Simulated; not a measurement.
# SnIrO3: what a guessed cell relaxes into

Where does this trial cell of SnIrO3 go when cell and atoms are let free?

Method: DFT PBE, scalar-relativistic, plane waves, PAW.

## 1. Starting point

The structure is trigonal, space group R-3c (No. 167). Conventional cell: a = 5.440 Å, b = 5.440 Å, c = 13.324 Å, α = 90.00°, β = 90.00°, γ = 120.00°. Sn (site symmetry 32) has 3 O at 2.36 Å in its first shell of neighbours. Ir (site symmetry -3) has 6 O at 1.96 Å in its first shell of neighbours. O (site symmetry 2) is surrounded by 2 Ir at 1.96 Å and 1 Sn at 2.36 Å.

Structure file:

```xyz
10
Lattice="2.7198 1.5703 4.4414 -2.7198 1.5703 4.4414 0.0000 -3.1405 4.4414" Properties=species:S:1:pos:R:3 pbc="T T T"
Sn    0.0000    0.0000    9.9931
Sn    0.0000    0.0000    3.3310
Ir    0.0000    0.0000    6.6621
Ir    0.0000    0.0000    0.0000
O     1.5388   -0.4753    7.7724
O    -0.3578    1.5703    7.7724
O    -1.1810   -1.0950    7.7724
O    -1.5388    0.4753    5.5517
O     0.3578   -1.5703    5.5517
O     1.1810    1.0950    5.5517
```

A structure generator made this guess: perovskite family, tilts a-a-a- (R-3c, No. 167). Its size is a rough estimate.

## 2. The guess as it stands, on a coarse mesh

File input.yaml:

```yaml
crystal:
  lattice:
    - [2.71977996, 1.57026569, 4.44138208]
    - [-2.71977996, 1.57026569, 4.44138208]
    - [0.0, -3.14053139, 4.44138208]
  atoms:
    - { symbol: Sn, position: [0.75, 0.75, 0.75] }
    - { symbol: Sn, position: [0.25, 0.25, 0.25] }
    - { symbol: Ir, position: [0.5, 0.5, 0.5], spin: 1.0 }
    - { symbol: Ir, position: [0.0, 0.0, 0.0], spin: 1.0 }
    - { symbol: O, position: [0.81578025, 0.25, 0.68421975] }
    - { symbol: O, position: [0.68421975, 0.81578025, 0.25] }
    - { symbol: O, position: [0.25, 0.68421975, 0.81578025] }
    - { symbol: O, position: [0.18421975, 0.75, 0.31578025] }
    - { symbol: O, position: [0.31578025, 0.18421975, 0.75] }
    - { symbol: O, position: [0.75, 0.31578025, 0.18421975] }
basis:
  ecutwfc: 420
kpoints:
  mp_grid: { grid: [4, 4, 4] }
hamiltonian:
  xc: pbe
scf:
  occupations: { method: gaussian, width: 0.1 }
  lower_state_search: "off"
output:
  forces: true
  stress: true
  eigenvalues: true
  populations: true
magnetization:
  spin_polarized: true
```

Started as:

```bash
$ dft run input.yaml --threads 1 --pin off --max-ram 2560MiB --backend cpu --events-out ev --progress --plain --runs-dir out
```

What it wrote (excerpt; [...] marks lines left out):

```text
[...]
SCF converged after 15 iterations
Magnetization: 0.0000 μB (49.0000 up, 49.0000 down)
Absolute magnetization: 0.0000 μB (∫|ρ↑−ρ↓|, with the PAW one-centre terms)
Spin contamination: 0.0000 ħ² per cell (⟨S²⟩ above its minimum at these occupations)
[...]
Free energy (F): -39314.866449 eV
[...]
E sigma→0 (E₀):  -39314.853382 eV
Entropy (-TS):   -0.026135 eV (-2.613 meV/atom)
Fermi energy:    15.175507 eV
[...]
--- Forces (eV/Å), atoms counted from 1 ---
  atom   1  Sn    -0.00000000    -0.00000000     0.00000000
  atom   2  Sn     0.00000000    -0.00000000    -0.00000000
  atom   3  Ir    -0.00000000     0.00000000    -0.00000000
[...]
  atom   8  O     -0.41654208    -0.72147205    -0.00000000
[...]
--- Stress (GPa, compression-positive) ---
       24.236200      -0.000000       0.000000
       -0.000000      24.236200       0.000000
        0.000000       0.000000      19.306985
  P = ⅓ Tr σ = 22.5931 GPa (225.931 kbar)
--- Band table (eV; the first three rows and the last of 26) ---
[...]
--- Löwdin populations: 10 sites ---
  site symbol       q [e]    m [muB]
     0     Sn     13.0974     0.0000
     1     Sn     13.0974     0.0000
     2     Ir     15.5971     0.0000
     3     Ir     15.5971     0.0000
     4      O      6.7026     0.0000
     5      O      6.7026     0.0000
     6      O      6.7026     0.0000
     7      O      6.7026     0.0000
     8      O      6.7026     0.0000
     9      O      6.7026     0.0000
  spilling = 0.004033 (of n_electrons = 98.000000)
```

Run time: 39 s. Hardware: 1 thread of Arm Neoverse N1, shared host; peak memory 0.48 GiB.

Site by site:

| atom | Löwdin electrons |
| --- | --- |
| Sn1 | 13.10 |
| Sn2 | 13.10 |
| Ir3 | 15.60 |
| Ir4 | 15.60 |
| O5 | 6.70 |
| O6 | 6.70 |
| O7 | 6.70 |
| O8 | 6.70 |
| O9 | 6.70 |
| O10 | 6.70 |

The Löwdin counts miss 0.39 of the 98 electrons, which the atomic orbitals do not span, so they are no charges.

The probe gives pressure 22.6 GPa, largest force 0.83 eV/Å, gap on this mesh none (metal). A cheap, loose relaxation comes first.

## 3. A loose first relaxation

Edit input.yaml of step 2 so:

```diff
@@ -32 +32,6 @@
   spin_polarized: true
+relax:
+  adjacent_minimum: "off"
+  f_tol: 0.04
+  max_steps: 70
+  cell: { stress_tol: 0.4 }
```

Started as:

```bash
$ dft run input.yaml --threads 1 --pin off --max-ram 2560MiB --backend cpu --events-out ev --progress --plain --runs-dir out
```

What it wrote:

```text
Warning: RAYON_NUM_THREADS=1 ignored (pool sized by the plan → 1); use --threads N
Engine: dft, aarch64-unknown-linux-gnu
Pseudopotentials: kind: paw
Pseudopotential: Sn, paw, valence charge 14, recommended cutoff 420 eV (normal), Sn.paw
Pseudopotential: Ir, paw, valence charge 17, recommended cutoff 420 eV (normal), Ir.paw
Pseudopotential: O, paw, valence charge 6, recommended cutoff 420 eV (normal), O.paw
Functional definition: PBE
  parameter kappa = 0.804
  parameter beta = 0.06672455060314922
  exchange = pbe_x(kappa = kappa, mu = beta*pi^2/3)
  correlation = pbe_c(beta = beta)
Crystal: 10 atoms, lattice volume = 113.809 Å³
Basis set: ecut = 420 eV, 2229 PW (Γ), exchange–correlation on 80×80×80 points (8 copies of the dense FFT grid, shifted against one another)
Bands: 60, of which v1, the nominal top of the filled ones, is band 49 counted from 1 (48 counted from 0)
Symmetry: 12 space group operations
Space group: R-3c (ITA 167), of the structure as read, at distance tolerance 4.8e-5 Å
Magnetic group: BNS 167.103 (UNI 1333), of the structure as read, at distance tolerance 4.8e-5 Å
k-points: 13 of 64
Non-local potential: Sn, projectors of the file, l = 0: 2, l = 1: 2, l = 2: 2, l = 3: 2
Non-local potential: Ir, projectors of the file, l = 0: 3, l = 1: 2, l = 2: 2, l = 3: 1
Non-local potential: O, projectors of the file, l = 0: 2, l = 1: 2, l = 2: 1
PAW form: soft (Blöchl's): semilocal exchange-correlation on the pseudo side does not see the compensation charge
PAW one-centre angular grid: Sn, 590 points (default); XC on 64 Gauss nodes
PAW one-centre angular grid: Ir, 590 points (default); XC on 64 Gauss nodes
PAW one-centre angular grid: O, 110 points (default); XC on 64 Gauss nodes
Initial density: superposition of atomic densities (chi_scale 0.1, normalization cell, long waves kept (reshape's long-wave potential 0.01 eV rms))
Starting moments: Σ|m| = 2 μB on 2 of 10 sites
Initial wavefunctions: pseudopotential atomic-orbital guess
Functional: x = pbe(κ = 0.804, μ = 0.2195149727645171), c = pbe(β = 0.06672455060314922)
iter 1 solved again at ethr=2.33e-3 eV; its pass at ethr=3.10e-3 eV (dr2=2.28e0 eV) is discarded
SCF iter   1: F=—  HF=-39315.108506 eV  |F-HF|=—  |Δ(HF+E_count)|=         —  Δρ=4.87e-2 (↑4.23e-2 ↓4.87e-2)  dr2=2.28e0  dr2_m=6.34e-1  M=0.539 μB ∫|m|=0.595 μB  β_m=0.30  ethr=2.33e-3  ⟨swp⟩=1.2  Hψ=7249  notcnv=0
preconditioner: auto → Kerker (q_TF=auto, 2.661 Å⁻¹)  [metal: Δε(μ)=0.072 eV  Ē_g=14.986 eV  σ=0.100 eV  W_gap=0.36  n_scr=26 (ndim 8)  ℏωp=31.5 eV  f_vac=0.000  D(μ)=4.84/eV (n_scr^D=50)]
spin=Collinear: Kerker preconditioning applied to the charge; magnetization (m = ρ↑ − ρ↓) channel mixes plain (no charge-response kernel on spin).
SCF iter   2: F=—  HF=-39314.941276 eV  |F-HF|=—  |Δ(HF+E_count)|=   1.67e-1  Δρ=3.50e-2 (↑3.13e-2 ↓3.50e-2)  dr2=1.21e0  dr2_m=3.44e-1  M=0.477 μB ∫|m|=0.521 μB  β_m=0.30  ethr=2.33e-3  ⟨swp⟩=2.0  Hψ=1786  notcnv=0
SCF iter   3: F=—  HF=-39314.806640 eV  |F-HF|=—  |Δ(HF+E_count)|=   1.35e-1  Δρ=1.59e-2 (↑1.59e-2 ↓1.21e-2)  dr2=8.80e-2  dr2_m=1.82e-1  M=0.436 μB ∫|m|=0.470 μB  β_m=0.30  ethr=1.24e-3  ⟨swp⟩=2.0  Hψ=2912  notcnv=0
SCF iter   4: F=—  HF=-39314.823304 eV  |F-HF|=—  |Δ(HF+E_count)|=   1.67e-2  Δρ=1.05e-2 (↑1.02e-2 ↓1.05e-2)  dr2=1.83e-2  dr2_m=1.05e-1  M=0.377 μB ∫|m|=0.404 μB  β_m=0.30  ethr=8.98e-5  ⟨swp⟩=2.5  Hψ=3005  notcnv=0  defer=34
SCF iter   5: F=—  HF=-39314.838726 eV  |F-HF|=—  |Δ(HF+E_count)|=   1.54e-2  Δρ=7.89e-3 (↑7.86e-3 ↓7.89e-3)  dr2=7.86e-3  dr2_m=6.12e-2  M=0.329 μB ∫|m|=0.350 μB  β_m=0.30  ethr=1.87e-5  ⟨swp⟩=1.4  Hψ=1471  notcnv=0  defer=34
SCF iter   6: F=—  HF=-39314.849988 eV  |F-HF|=—  |Δ(HF+E_count)|=   1.13e-2  Δρ=6.10e-3 (↑5.87e-3 ↓6.10e-3)  dr2=1.53e-3  dr2_m=3.65e-2  M=0.284 μB ∫|m|=0.302 μB  β_m=0.30  ethr=8.02e-6  ⟨swp⟩=2.1  Hψ=2124  notcnv=0  defer=34
SCF iter   7: F=—  HF=-39314.855612 eV  |F-HF|=—  |Δ(HF+E_count)|=   5.62e-3  Δρ=4.70e-3 (↑4.55e-3 ↓4.70e-3)  dr2=1.33e-4  dr2_m=2.23e-2  M=0.245 μB ∫|m|=0.260 μB  β_m=0.30  ethr=1.56e-6  ⟨swp⟩=2.0  Hψ=2523  notcnv=0  defer=34
Mixer restart at iter 7: flushing history
spin-set hold released at iteration 7 (site moments contracting): the magnetisation degrees of freedom join the quasi-Newton model from the next iteration; the mixer history was flushed
SCF iter   8: F=—  HF=-39314.859089 eV  |F-HF|=—  |Δ(HF+E_count)|=   3.48e-3  Δρ=3.68e-3 (↑3.62e-3 ↓3.68e-3)  dr2=6.04e-5  dr2_m=1.39e-2  M=0.211 μB ∫|m|=0.224 μB  β_m=0.60  ethr=1.36e-7  ⟨swp⟩=2.0  Hψ=2174  notcnv=0  defer=34
SCF iter   9: F=—  HF=-39314.865812 eV  |F-HF|=—  |Δ(HF+E_count)|=   6.72e-3  Δρ=7.73e-4 (↑7.46e-4 ↓7.73e-4)  dr2=4.79e-5  dr2_m=5.90e-4  M=0.074 μB ∫|m|=0.079 μB  β_m=0.82  ethr=6.17e-8  ⟨swp⟩=3.0  Hψ=3374  notcnv=0  defer=37
SCF iter  10: F=—  HF=-39314.866402 eV  |F-HF|=—  |Δ(HF+E_count)|=   5.89e-4  Δρ=3.57e-4 (↑2.92e-4 ↓3.57e-4)  dr2=1.45e-4  dr2_m=7.44e-5  M=0.026 μB ∫|m|=0.028 μB  β_m=0.87  ethr=4.89e-8  ⟨swp⟩=2.2  Hψ=2809  notcnv=0  defer=47
SCF iter  11: F=—  HF=-39314.866457 eV  |F-HF|=—  |Δ(HF+E_count)|=   5.48e-5  Δρ=1.66e-4 (↑1.66e-4 ↓8.47e-5)  dr2=4.09e-5  dr2_m=7.71e-6  M=0.006 μB ∫|m|=0.007 μB  β_m=0.85  ethr=4.89e-8  ⟨swp⟩=2.0  Hψ=2719  notcnv=0  defer=47
SCF iter  12: F=—  HF=-39314.866449 eV  |F-HF|=—  |Δ(HF+E_count)|=   7.87e-6  Δρ=4.70e-5 (↑4.70e-5 ↓1.64e-5)  dr2=1.76e-6  dr2_m=8.38e-7  M=0.001 μB ∫|m|=0.002 μB  β_m=0.92  ethr=4.17e-8  ⟨swp⟩=2.0  Hψ=2096  notcnv=0  defer=48
iter 13 did not close the SCF: its close was put off for a magnetic moment that had not settled (scf_convergence_deferred on its scf_iter line)
SCF iter  13: F=-39314.866449 eV  HF=-39314.866449 eV  |F-HF|=3.11e-8  |Δ(HF+E_count)|=   2.23e-7  Δρ=8.23e-6 (↑8.23e-6 ↓2.56e-6)  dr2=4.70e-8  dr2_m=2.63e-8  M=0.000 μB ∫|m|=0.000 μB  β_m=0.96  ethr=1.02e-10  ⟨swp⟩=7.6  Hψ=6629  notcnv=0
iter 14 did not close the SCF: its close was put off for a magnetic moment that had not settled (scf_convergence_deferred on its scf_iter line)
SCF iter  14: F=-39314.866449 eV  HF=-39314.866449 eV  |F-HF|=2.26e-10  |Δ(HF+E_count)|=   7.48e-9  Δρ=7.63e-7 (↑7.63e-7 ↓3.86e-7)  dr2=5.01e-10  dr2_m=2.62e-10  M=0.000 μB ∫|m|=0.000 μB  β_m=0.98  ethr=4.80e-11  ⟨swp⟩=2.0  Hψ=4762  notcnv=0
SCF iter  15: F=-39314.866449 eV  HF=-39314.866449 eV  |F-HF|=1.46e-11  |Δ(HF+E_count)|=  1.02e-10  Δρ=1.04e-7 (↑1.04e-7 ↓7.42e-8)  dr2=2.11e-11  dr2_m=3.01e-12  M=0.000 μB ∫|m|=0.000 μB  ethr=1.00e-12  ⟨swp⟩=1.0  Hψ=3943  notcnv=0
WARN: the starting moments were not kept: the SCF closed with an absolute magnetisation of 3.0e-6 μB, where they sum to 2 μB in size (2 sites). That is at most 0.1 of that sum. Measured as dr2_m measures the in/out step, that magnetisation stands 1.2e-12 eV from none, at or under the dr2_threshold of 1.0e-7 eV: it is no larger than a step whose dr2_m would equal this threshold. The system may hold no moment; this SCF shows only that its start led to no more than that. To try another start: raise the starting moments (crystal.atoms[].spin, magnetization.per_species, magnetization.initial_magnetization, or on a non-collinear deck that types none of these the spinor_matrix: blocks that start its atoms; where the total moment is fixed, keep their sum and leave initial_magnetization as it is; typed ones take the place of any that the run laid by itself, positive ones on a crystal's lanthanoids without a Hubbard term where scf.initial_density.shell_occupations: [] is typed) or, if the notice of its spin-set hold's release reads "site moments contracting" or "site moments show no strong build", lengthen the hold (scf.mixing.spin_hold: { on: { confirm: 4 } }). Each may lead to a state that holds a moment. A second SCF, from the converged charge density, with the starting moments and any scf.initial_density.shell_occupations laid on it anew, would have followed, and was not run: the deck does not ask for one (magnetization.retry_lost_moments is false, the default). To let it run, set magnetization.retry_lost_moments: true and run the deck again, where that key's refused combinations let it; where memory then withholds it, that run's warning says so.
SCF 1 converged in 15 iterations: F = -39314.866449 eV  dr2 = 2.11e-11
relax step   1: F+E_penalty+E_count = -39314.86644891 eV  Δ(F+E_penalty+E_count) = +0.000e0 eV  max|allowed force component| = 8.331e-1 eV/Å  Δτ_max = 0.0000 Å  P = +22.593 GPa  Ω = 113.809 Å³  (15 SCF iters, dr2 threshold 1.00e-7 eV, accepted)
[... from here on, the SCF cycles and remarks between the steps are left out ...]
relax step   2: F+E_penalty+E_count = -39315.80266805 eV  Δ(F+E_penalty+E_count) = -9.362e-1 eV  max|allowed force component| = 4.916e-1 eV/Å  Δτ_max = 0.0642 Å  P = -0.502 GPa  Ω = 124.560 Å³  energy of the carried Pulay correction = -4.434e-2 eV  (10 SCF iters, dr2 threshold 1.00e-6 eV, accepted)
relax step   3: F+E_penalty+E_count = -39315.95388598 eV  Δ(F+E_penalty+E_count) = -1.512e-1 eV  max|allowed force component| = 2.262e-1 eV/Å  Δτ_max = 0.0739 Å  P = -1.561 GPa  Ω = 123.960 Å³  energy of the carried Pulay correction = -4.198e-2 eV  (8 SCF iters, dr2 threshold 1.00e-6 eV, accepted)
relax step   4: F+E_penalty+E_count = -39316.00003449 eV  Δ(F+E_penalty+E_count) = -4.615e-2 eV  max|allowed force component| = 3.675e-2 eV/Å  Δτ_max = 0.0509 Å  P = -0.668 GPa  Ω = 123.232 Å³  energy of the carried Pulay correction = -3.908e-2 eV  (8 SCF iters, dr2 threshold 1.00e-6 eV, accepted)
relax step   5: F+E_penalty+E_count = -39316.00307714 eV  Δ(F+E_penalty+E_count) = -3.043e-3 eV  max|allowed force component| = 1.075e-3 eV/Å  Δτ_max = 0.0054 Å  P = -0.117 GPa  Ω = 122.874 Å³  energy of the carried Pulay correction = -3.766e-2 eV  (6 SCF iters, dr2 threshold 1.00e-6 eV, accepted)
relax step   6: F+E_penalty+E_count = -39316.07284142 eV  Δ(F+E_penalty+E_count) = -6.976e-2 eV  max|allowed force component| = 2.782e-3 eV/Å  Δτ_max = 0.0000 Å  P = +0.728 GPa  Ω = 122.874 Å³  stress off target by 9.67e-1 GPa  SCF on the basis re-selected at this cell (its energy is not comparable with the rows above)  (6 SCF iters)
relax step   7: F+E_penalty+E_count = -39316.07325680 eV  Δ(F+E_penalty+E_count) = -4.154e-4 eV  max|allowed force component| = 3.438e-3 eV/Å  Δτ_max = 0.0014 Å  P = -0.029 GPa  Ω = 123.231 Å³  energy of the carried Pulay correction = -1.456e-3 eV  (6 SCF iters, dr2 threshold 1.00e-6 eV, accepted)
relax step   8: F+E_penalty+E_count = -39316.07494403 eV  Δ(F+E_penalty+E_count) = -1.687e-3 eV  max|allowed force component| = 3.646e-3 eV/Å  Δτ_max = 0.0000 Å  P = -0.025 GPa  Ω = 123.231 Å³  stress off target by 4.91e-2 GPa  SCF on the basis re-selected at this cell (its energy is not comparable with the rows above)  (4 SCF iters)
basis re-selected at this cell: Δ(F+E_penalty+E_count) = -1.687e-3 eV, ΔP = +0.004 GPa vs the last step (what re-selecting the basis moved, of the pressure what is left beyond the Pulay correction that the steps carried, after the strain that the cell walked since its last selection, with what the two solves' SCF thresholds leave and, on support functions, any second-order correction that the steps lacked; it is no measure of the basis error at this ecutwfc). This SCF's stress stands 4.91e-2 GPa from its target on what of the cell is left free (relax.cell.stress_tol is 4.00e-1 GPa) and its largest allowed force component is 3.65e-3 eV/Å (relax.f_tol is 4.00e-2 eV/Å): within both
SCF converged after 4 iterations
Magnetization: -0.0000 μB (49.0000 up, 49.0000 down)
Absolute magnetization: 0.0000 μB (∫|ρ↑−ρ↓|, with the PAW one-centre terms)
Spin contamination: 0.0000 ħ² per cell (⟨S²⟩ above its minimum at these occupations)
Per-site moments (μB) at R_I (Å): [(-3.4035952402058845e-8, 0.9414131417842853), (-3.4035952364149025e-8, 0.9414131417842855), (-1.5449510741897273e-6, 0.8484505129689617), (-1.5449510741081055e-6, 0.8484505129689612), (-4.2634907736390234e-7, 0.8484505129689618), (-4.263490774264172e-7, 0.8484505129689618), (-4.2634907737051025e-7, 0.8484505129689617), (-4.263490773436787e-7, 0.8484505129689615), (-4.2634907737921754e-7, 0.8484505129689617), (-4.263490774524473e-7, 0.8484505129689612)]
Free energy (F): -39316.074944 eV
Harris-Foulkes:  -39316.074944 eV  (|F-HF|=2.44e-9)
Internal energy: -39316.051255 eV  (E = F + TS)
E sigma→0 (E₀):  -39316.063100 eV
Entropy (-TS):   -0.023689 eV (-2.369 meV/atom)
Fermi energy:    13.409918 eV
--- Per-component energies (eV) ---
  E_band       = -532.541435
  E_kinetic    = 2659.494792
  E_local      = -6298.590155  (includes V_loc(G=0)·N_el)
  E_nonlocal   = 370.071922
  E_hartree    = 2732.040099
  E_xc         = -1739.862393
  E_vxc        = -1351.310164  (∫ρ·V_xc dr)
  E_paw        = -27660.190280  (= ΣΔE_a)
  E_vpaw       = -1376.304201  (= ΣTr[D̂ρ^β])
  E_aug_tail   = 0.014333  (compensation charges beyond the density's cutoff)
  E_ewald      = -9379.029575
  E_smearing   = -0.023689  (= −TS)
  E_closure    = 0.000000  (closes the sum)
  Σ components = -39316.074944   (vs F -39316.074944, Δ=0.00e0)
--- Forces (eV/Å), atoms counted from 1 ---
  atom   1  Sn     0.00000000     0.00000000     0.00000000
  atom   2  Sn    -0.00000000     0.00000000     0.00000000
  atom   3  Ir     0.00000000     0.00000000     0.00000000
  atom   4  Ir    -0.00000000    -0.00000000    -0.00000000
  atom   5  O      0.00182306     0.00315764     0.00000000
  atom   6  O     -0.00364613    -0.00000000     0.00000000
  atom   7  O      0.00182306    -0.00315764    -0.00000000
  atom   8  O     -0.00182306    -0.00315764    -0.00000000
  atom   9  O      0.00364613     0.00000000     0.00000000
  atom  10  O     -0.00182306     0.00315764     0.00000000
  max |Σ_I F_I| component: 1.39e-17 eV/Å
--- Stress (GPa, compression-positive) ---
       -0.013093      -0.000000       0.000000
        0.000000      -0.013093       0.000000
        0.000000       0.000000      -0.049140
  P = ⅓ Tr σ = -0.0251 GPa (-0.251 kbar)
--- Band table (eV; the first three rows and the last of 26) ---
  k-point 0 ↑: bands = ["-79.4688", "-79.4687", "-36.3963", "-36.3963", "-36.3875", "-36.3875", "-36.2829", "-36.2755", "-8.2150", "-8.1809", "-8.1809", "-8.1576", "-8.1576", "-8.1391", "-8.0656", "-8.0656", "-8.0459", "-8.0459", "-6.7711", "-5.5136", "-5.5136", "-5.1373", "-5.1373", "-4.8940", "5.3301", "5.7493", "5.7493", "5.8001", "5.8001", "6.0824", "6.1705", "7.2512", "7.2955", "7.2955", "7.9267", "9.8938", "9.8938", "10.1528", "10.1528", "10.2874", "10.2874", "10.3424", "10.6153", "11.0363", "11.0363", "11.8184", "12.4169", "12.6452", "12.6452", "13.3831", "14.2568", "14.2568", "17.7262", "17.9603", "17.9603", "18.4799", "19.2868", "19.2868", "19.6032", "19.6032"]
[... 3 lines left out ...]
--- Relaxed structure (6 steps of the walk, 6 accepted, 2 SCFs on fresh bases) ---
  F+E_penalty+E_count = -39316.07494403 eV   max|allowed force component| = 3.646e-3 eV/Å   (the final SCF, on the basis selected at the relaxed cell)
  cell:  # Å, volume = 123.2310 Å³
    - [2.851411444031698, 1.6462631631402056, 4.375316765573844]
    - [-2.851411444031698, 1.6462631631402056, 4.375316765573844]
    - [1.8057084334333355e-33, -3.2925263312060356, 4.37531676372052]
  atoms:
    - { symbol: Sn, position: [0.75, 0.75, 0.75] }
    - { symbol: Sn, position: [0.24999999999999997, 0.24999999999999997, 0.25] }
    - { symbol: Ir, position: [0.49999999999999994, 0.49999999999999994, 0.5] }
    - { symbol: Ir, position: [5.207821056938299e-19, -2.445989916492758e-19, -2.76183114149934e-19] }
    - { symbol: O, position: [0.8498098271945767, 0.2499999999999999, 0.6501901728054232] }
    - { symbol: O, position: [0.6501901728054233, 0.8498098271945767, 0.25000000000000006] }
    - { symbol: O, position: [0.24999999999999994, 0.6501901728054232, 0.8498098271945767] }
    - { symbol: O, position: [0.15019017280542324, 0.75, 0.34980982719457676] }
    - { symbol: O, position: [0.3498098271945767, 0.1501901728054233, 0.75] }
    - { symbol: O, position: [0.75, 0.3498098271945766, 0.15019017280542324] }
--- Löwdin populations: 10 sites ---
  site symbol       q [e]    m [muB]
     0     Sn     13.0013     0.0000
     1     Sn     13.0013     0.0000
     2     Ir     15.7233    -0.0000
     3     Ir     15.7233    -0.0000
     4      O      6.6951    -0.0000
     5      O      6.6951    -0.0000
     6      O      6.6951    -0.0000
     7      O      6.6951    -0.0000
     8      O      6.6951    -0.0000
     9      O      6.6951    -0.0000
  spilling = 0.003879 (of n_electrons = 98.000000)
```

Run time: 3.5 min. Hardware: 1 thread of Arm Neoverse N1, shared host; peak memory 0.52 GiB.

Relaxation path:

```csv
step,energy from step 1 (eV/cell),largest force component (eV/Å),pressure (GPa),volume (Å³)
1,0.0000,0.8331,22.59,113.81
2,-0.9362,0.4916,-0.50,124.56
3,-1.0874,0.2262,-1.56,123.96
4,-1.1336,0.0368,-0.67,123.23
5,-1.1366,0.0011,-0.12,122.87
6,-1.2064,0.0028,0.73,122.87
7,-1.2068,0.0034,-0.03,123.23
8,-1.2085,0.0036,-0.03,123.23
```

Step 1 is the start. Steps 6, 8 each repeat the geometry before them on a plane-wave basis chosen anew, so the energy can jump there without any move.

Lengths and angles in the start's conventional setting:

|  | before | after | change |
| --- | --- | --- | --- |
| a (Å) | 5.440 | 5.703 | +4.8 % |
| b (Å) | 5.440 | 5.703 | +4.8 % |
| c (Å) | 13.324 | 13.126 | -1.5 % |
| volume (Å³/atom) | 11.38 | 12.32 | +8.3 % |
| shortest distance (Å) | 1.956 | 2.057 | +5.1 % |
| space group (0.01 Å) | R-3c | R-3c | same |

The run keeps the 12 symmetry operations of the start, so it could not have lowered the symmetry.

Per atom:

| atom | Löwdin electrons |
| --- | --- |
| Sn1 | 13.00 |
| Sn2 | 13.00 |
| Ir3 | 15.72 |
| Ir4 | 15.72 |
| O5 | 6.70 |
| O6 | 6.70 |
| O7 | 6.70 |
| O8 | 6.70 |
| O9 | 6.70 |
| O10 | 6.70 |

The Löwdin counts miss 0.38 of the 98 electrons, which the atomic orbitals do not span, so they are no charges.

(Part 1 of 3 ends here.)
